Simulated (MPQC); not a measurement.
# C2H6 (ethane): HF/def2-SVPD

What is the electronic atomisation energy of C2H6 (ethane) at HF/def2-SVPD? 

The results are computed with MPQC 2.3.1.

10 further runs of the same task are left out: 6 that didn't finish, 4 set aside as unsound or not needed.

## 1. The molecule

C2H6 has 8 atoms, charge 0, and is taken as a singlet. SMILES: `CC`. Geometry: relaxed at PBE0-D4/def2-TZVP.

Bond lengths: C1–C2 1.519 Å, C1–H3 1.093 Å, C1–H4 1.093 Å, C1–H5 1.093 Å, C2–H6 1.093 Å, C2–H7 1.093 Å, C2–H8 1.093 Å. Some angles: C1–C2–H6 111.4°, C1–C2–H7 111.4°, C1–C2–H8 111.4°, C2–C1–H3 111.4°, C2–C1–H4 111.4°, C2–C1–H5 111.4°, H6–C2–H7 107.5°, H6–C2–H8 107.5°, H7–C2–H8 107.5°, H3–C1–H4 107.5°.

## 2. A single-point energy at HF/def2-SVPD

mol.in

```
molecule<Molecule>: (
    symmetry = c1
    unit = angstrom
    { atoms geometry } = {
        C  [ -0.326800 0.132200 -0.672500 ]
        C  [ 0.326800 -0.132200 0.672500 ]
        H  [ 0.070500 -0.529600 -1.445900 ]
        H  [ -1.407100 -0.025700 -0.629000 ]
        H  [ -0.158600 1.160200 -1.002400 ]
        H  [ -0.070400 0.529600 1.445900 ]
        H  [ 1.407100 0.025600 0.628900 ]
        H  [ 0.158500 -1.160100 1.002500 ]
    }
)
basis<GaussianBasisSet>: (
    name = "def2-SVPD"
    molecule = $:molecule
    basisdir = "."
    puream = yes
)
mpqc: (
    checkpoint = no
    savestate = no
    restart = no
    do_energy = yes
    do_gradient = no
    optimize = no
    mole<CLHF>: (
        molecule = $:molecule
        basis = $:basis
        total_charge = 0
        memory = 1000000000
        print_evals = yes
        print_npa = yes
        maxiter = 120
        value_accuracy = 1e-08
        guess_wavefunction<CLHF>: (
            molecule = $:molecule
            total_charge = 0
            memory = 1000000000
            value_accuracy = 1e-3
            basis<GaussianBasisSet>: (
                name = "STO-3G"
                molecule = $:molecule
            )
        )
    )
)
```

The basis set def2-SVPD is read from a file made from the Basis Set Exchange's data (not shown).

The run is started by

```bash
$ mpqc -o mol.out mol.in
```

The log of the run:

```text
MPQC: Massively Parallel Quantum Chemistry
[...]
      CLSCF::init: total charge = 0
[...]
      nbasis = 16
[...]
      iter     1 energy =  -77.9357076126 delta = 3.67973e-01
[...]
  LUMO is    10   A =   0.103795
  total scf energy =  -79.1769778495
Value of the MolecularEnergy:  -79.1769778495
[...]
      symmetry = c1
[...]
```

It took 13 s on 1 thread of Intel Xeon 6975P-C (Granite Rapids), shared host; peak memory 0.5 GiB.

## 3. The C atom

job.in

```
% emacs should use -*- KeyVal -*- mode
molecule<Molecule>: (
    symmetry = c1
    unit = angstrom
    { atoms geometry } = {
        C  [ 0.000000       0.000000       0.000000 ]
    }
)
basis<GaussianBasisSet>: (
    name = "def2-SVPD"
    molecule = $:molecule
    basisdir = "."
    puream = yes
)
mpqc: (
    checkpoint = no
    savestate = no
    restart = no
    do_energy = yes
    do_gradient = no
    optimize = no
    mole<UHF>: (
        molecule = $:molecule
        basis = $:basis
        total_charge = 0
        multiplicity = 3
        memory = 1000000000
        print_evals = yes
        print_npa = yes
        maxiter = 120
        value_accuracy = 1e-08
        guess_wavefunction<UHF>: (
            molecule = $:molecule
            total_charge = 0
            multiplicity = 3
            memory = 1000000000
            value_accuracy = 1e-3
            basis<GaussianBasisSet>: (
                name = "MINI (Huzinaga)"
                molecule = $:molecule
            )
        )
    )
)
```

The basis set def2-SVPD is read from a file made from the Basis Set Exchange's data (not shown).

The run is started by

```bash
$ mpqc job.in > job.out
```

The log of the run (excerpt; [...] marks lines left out):

```text
MPQC: Massively Parallel Quantum Chemistry
[...]
      USCF::init: total charge = 0
[...]
      iter     1 energy =  -37.4528237886 delta = 8.48049e-01
[...]
  <S^2>      = 2.010192
  total scf energy =  -37.6462583631
Value of the MolecularEnergy:  -37.6462583631
[...]
      symmetry = c1
[...]
      nbasis = 20
[...]
    nalpha = 4
    nbeta = 2
[...]
```

Run time: 0.2 s. Hardware: 1 thread of Intel Xeon 6975P-C (Granite Rapids), shared host.

## 4. The H atom, same level

Edit job.in of step 3 so:

```diff
@@ -5,3 +5,3 @@
     { atoms geometry } = {
-        C  [ 0.000000       0.000000       0.000000 ]
+        H  [ 0.000000       0.000000       0.000000 ]
     }
@@ -25,3 +25,3 @@
         total_charge = 0
-        multiplicity = 3
+        multiplicity = 2
         memory = 1000000000
@@ -34,3 +34,3 @@
             total_charge = 0
-            multiplicity = 3
+            multiplicity = 2
             memory = 1000000000
@@ -38,3 +38,3 @@
             basis<GaussianBasisSet>: (
-                name = "MINI (Huzinaga)"
+                name = "STO-3G"
                 molecule = $:molecule
```

The basis set def2-SVPD is read from a file made from the Basis Set Exchange's data (not shown).

Run the same way, it converges to -0.49928 Eh (log not shown).

## 5. Outcome

Level: HF/def2-SVPD.

```
                     quantity         value
       molecule: total energy  -79.17698 Eh
        molecule: HOMO energy     -13.23 eV
        molecule: LUMO energy       2.82 eV
      molecule: HOMO–LUMO gap      16.06 eV
         C atom: total energy  -37.64626 Eh
                 C atom: ⟨S²⟩         2.010
         H atom: total energy   -0.49928 Eh
                 H atom: ⟨S²⟩         0.750
electronic atomisation energy     24.185 eV
```

In words: Taking the molecule apart into free atoms costs 24.19 eV (2334 kJ/mol), before zero-point energy and without spin-orbit coupling. Hartree–Fock lacks the correlation of the bonding pairs, which as a rule makes this value much too low; in minimal bases other errors can mask that.
